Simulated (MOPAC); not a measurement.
# SbH2Cl (SMILES [Cl][SbH2]) at PM6-D3H4

Aim: the adiabatic ionisation energy of SbH2Cl at PM6-D3H4, from 2 runs. 

Program for the calculation: MOPAC 23.2.5.

10 further runs of the same task are left out: 10 set aside as unsound or not needed.

## Step 1: The molecule

The species is SbH2Cl (4 atoms), meant as a singlet with charge 0. As SMILES, `[Cl][SbH2]`. All atoms were displaced at random from a relaxed shape. The run starts from this shape.

Bond lengths: Cl1–Sb2 2.358 Å, Sb2–H3 1.738 Å, Sb2–H4 1.718 Å. Angles: Cl1–Sb2–H3 94.7°, Cl1–Sb2–H4 94.5°, H3–Sb2–H4 88.9°.

## Step 2: A geometry optimisation at PM6-D3H4

File clh2sb.mop:

```
PM6-D3H4 MULLIK CYCLES=300 PRECISE DISP GNORM=0.01 AUX(PRECISION=6) T=10M THREADS=1
ClH2Sb charge 0
[Cl][SbH2]
Cl -1.790690 1 0.289122 1 -0.641817 1
Sb 0.498898 1 -0.273973 1 -0.591694 1
H 0.390594 1 -1.185074 1 0.884232 1
H 0.957135 1 1.101272 1 0.330759 1
```

Run with:

```
mopac clh2sb.mop
```

clh2sb.out (excerpt; [...] marks lines left out):

```text
MOPAC v23.2.5
PM6-D3H4 CALCULATION RESULTS
[...]
 *  GNORM      - EXIT WHEN GRADIENT NORM DROPS BELOW 0.010
[...]
           Empirical Formula: H2 Cl Sb  =     4 atoms
      MOLECULAR POINT GROUP   :   C1
[...]
 CYCLE:     1 TIME:   0.012 TIME LEFT: 10.00M  GRAD.:    32.334 HEAT: -7.989997
[...]
 CYCLE:    17 TIME:   0.000 TIME LEFT: 10.00M  GRAD.:     0.002 HEAT: -9.951749
[...]
     SCF FIELD WAS ACHIEVED
[...]
                              SUM =         -9.95175 KCAL/MOL = FINAL HEAT OF FORMATION
          TOTAL ENERGY            =       -407.86340 EV
          ELECTRONIC ENERGY       =       -737.21539 EV
          CORE-CORE REPULSION     =        329.35198 EV
          COSMO AREA              =        103.88 SQUARE ANGSTROMS
          COSMO VOLUME            =         92.43 CUBIC ANGSTROMS
          GRADIENT NORM           =          0.00200          =       0.00100 PER ATOM
          IONIZATION POTENTIAL    =          9.848295 EV
          HOMO LUMO ENERGIES (EV) =         -9.848  0.219
          NO. OF FILLED LEVELS    =          7
          MOLECULAR WEIGHT        =        159.2188         POINT GROUP:  Cs
[...]
                             CARTESIAN COORDINATES
   1   Cl       -1.829836920     0.296955116    -0.646990064
   2   Sb        0.517289375    -0.274491383    -0.571069887
   3    H        0.379229314    -1.295448988     0.800851247
   4    H        0.998540365     1.170887263     0.218146831
           Empirical Formula: H2 Cl Sb  =     4 atoms
      MOLECULAR POINT GROUP   :   Cs
[...]
              NET ATOMIC CHARGES AND DIPOLE CONTRIBUTIONS
  ATOM NO.   TYPE          CHARGE      No. of ELECS.   s-Pop       p-Pop       d-Pop
    1         Cl          -0.494318        7.4943     1.99566     5.49656     0.00210
    2         Sb           0.746824        4.2532     1.54980     2.69566     0.00772
    3          H          -0.126253        1.1263     1.12625
    4          H          -0.126253        1.1263     1.12625
 DIPOLE           X         Y         Z       TOTAL
 POINT-CHG.     5.365    -1.614    -1.130     5.715
 HYBRID        -1.736     1.032     2.521     3.230
 SUM            3.629    -0.583     1.391     3.930
[...]
 * JOB ENDED NORMALLY *
[...]
```

Run time: 0.1 s. Hardware: 1 thread of Arm Neoverse N1, shared host.

Steps, from the record of the run:

```csv
step,energy from the first frame kept (eV),largest force (eV/Å)
0,0.0000,1.0354
1,-0.0387,0.6339
2,-0.0692,0.3008
3,-0.0801,0.2551
4,-0.0834,0.1782
5,-0.0846,0.0532
6,-0.0847,0.0314
7,-0.0847,0.0311
8,-0.0849,0.0415
9,-0.0850,0.0319
10,-0.0850,0.0110
11,-0.0851,0.0038
12,-0.0851,0.0034
13,-0.0851,0.0028
14,-0.0851,0.0021
15,-0.0851,0.0011
16,-0.0851,0.0001
```

After the run. Bond lengths: Cl1–Sb2 2.417 Å, Sb2–H3 1.716 Å, Sb2–H4 1.716 Å. Angles: Cl1–Sb2–H3 95.0°, Cl1–Sb2–H4 95.0°, H3–Sb2–H4 99.0°.

## Step 3: The doublet cation: a geometry optimisation at PM6-D3H4

File job.mop:

```
DISP UHF DOUBLET CYCLES=300 CHARGE=1 GNORM=0.05 PM6-D3H4 THREADS=1 AUX(PRECISION=6)
ClH2Sb, PM6-D3H4

Cl    -1.829837 +1     0.296955 +1    -0.646990 +1
Sb     0.517289 +1    -0.274491 +1    -0.571070 +1
H      0.379229 +1    -1.295449 +1     0.800851 +1
H      0.998540 +1     1.170887 +1     0.218147 +1
```

Run with:

```
mopac job.mop
```

job.out (excerpt; [...] marks lines left out):

```text
MOPAC v23.2.5
PM6-D3H4 CALCULATION RESULTS
[...]
 *  GNORM      - EXIT WHEN GRADIENT NORM DROPS BELOW 0.050
[...]
           Empirical Formula: H2 Cl Sb  =     4 atoms
      MOLECULAR POINT GROUP   :   Cs
[...]
 CYCLE:     1 TIME:   0.008 TIME LEFT:  2.00D  GRAD.:    64.933 HEAT:  203.5385
[...]
 CYCLE:    12 TIME:   0.000 TIME LEFT:  2.00D  GRAD.:     0.034 HEAT:  192.9836
[...]
     SCF FIELD WAS ACHIEVED
[...]
                              SUM =        192.98361 KCAL/MOL = FINAL HEAT OF FORMATION
          TOTAL ENERGY            =       -399.05867 EV
          ELECTRONIC ENERGY       =       -732.79683 EV
          CORE-CORE REPULSION     =        333.73816 EV
          COSMO AREA              =        102.32 SQUARE ANGSTROMS
          COSMO VOLUME            =         90.74 CUBIC ANGSTROMS
          GRADIENT NORM           =          0.03371          =       0.01685 PER ATOM
          IONIZATION POTENTIAL    =         15.699871 EV
          ALPHA SOMO LUMO (EV)    =        -15.700 -6.378
          BETA  SOMO LUMO (EV)    =        -16.702 -7.439
          NO. OF ALPHA ELECTRONS  =          7
          NO. OF BETA  ELECTRONS  =          6
          MOLECULAR WEIGHT        =        159.2188         POINT GROUP:  Cs
[...]
                             CARTESIAN COORDINATES
   1   Cl       -1.786883107     0.274984976    -0.693649116
   2   Sb        0.439298156    -0.237148578    -0.496344386
   3    H        0.647662416    -1.568939189     0.559145034
   4    H        1.332527776     1.164258613    -0.084705872
           Empirical Formula: H2 Cl Sb  =     4 atoms
      MOLECULAR POINT GROUP   :   Cs
[...]
              NET ATOMIC CHARGES AND DIPOLE CONTRIBUTIONS
  ATOM NO.   TYPE          CHARGE      No. of ELECS.   s-Pop       p-Pop       d-Pop
    1         Cl          -0.194696        7.1947     1.99688     5.19481     0.00301
    2         Sb           1.182678        3.8173     1.27760     2.53284     0.00687
    3          H           0.006018        0.9940     0.99398
    4          H           0.005999        0.9940     0.99400
 DIPOLE           X         Y         Z       TOTAL
 POINT-CHG.     4.461    -1.027     0.393     4.595
 HYBRID        -0.877     0.352     0.560     1.098
 SUM            3.585    -0.675     0.953     3.770
[...]
                    (S**2)  =    0.755590
[...]
 * JOB ENDED NORMALLY *
[...]
```

It took 0.08 s on 1 thread of Arm Neoverse N1, shared host.

Steps, from the record of the run:

```csv
step,energy from the first frame kept (eV),largest force (eV/Å)
0,0.0000,2.3164
1,-0.1436,1.4795
2,-0.2696,1.2140
3,-0.3171,0.9660
4,-0.3882,0.3527
5,-0.3997,0.3860
6,-0.4183,0.4342
7,-0.4386,0.3404
8,-0.4559,0.1350
9,-0.4576,0.0383
10,-0.4577,0.0057
11,-0.4577,0.0010
```

After the run. Bond lengths: Cl1–Sb2 2.293 Å, Sb2–H3 1.712 Å, Sb2–H4 1.712 Å. Angles: Cl1–Sb2–H3 110.2°, Cl1–Sb2–H4 110.1°, H3–Sb2–H4 115.2°.

## Step 4: Summary of results

At PM6-D3H4:

| quantity | value |
| --- | --- |
| run 1, PM6-D3H4: total energy at the end | -14.98870 Eh |
| run 1, PM6-D3H4: dipole moment | 3.93 D |
| run 1, PM6-D3H4: HOMO energy | -9.85 eV |
| run 1, PM6-D3H4: LUMO energy | 0.22 eV |
| run 1, PM6-D3H4: HOMO–LUMO gap | 10.07 eV |
| run 1, PM6-D3H4: dispersion energy | -0.79 kJ/mol |
| run 1, PM6-D3H4: heat of formation | -10.0 kcal/mol |
| doublet cation: total energy at the end | -14.66514 Eh |
| doublet cation: HOMO energy (over α and β) | -15.70 eV |
| doublet cation: LUMO energy (over α and β) | -7.44 eV |
| doublet cation: dispersion energy | -1.12 kJ/mol |
| doublet cation: heat of formation | 193.0 kcal/mol |
| doublet cation: ⟨S²⟩ | 0.756 |
| adiabatic ionisation energy (to the doublet cation, no zero-point term) | 8.800 eV |

**Reading.** The adiabatic ionisation energy (to the doublet cation, no zero-point term) is 8.80 eV (849 kJ/mol). The optimisation (run 1, PM6-D3H4) took 16 steps and changed the energy by -0.085 eV. The optimisation (doublet cation) took 11 steps and changed the energy by -0.458 eV.
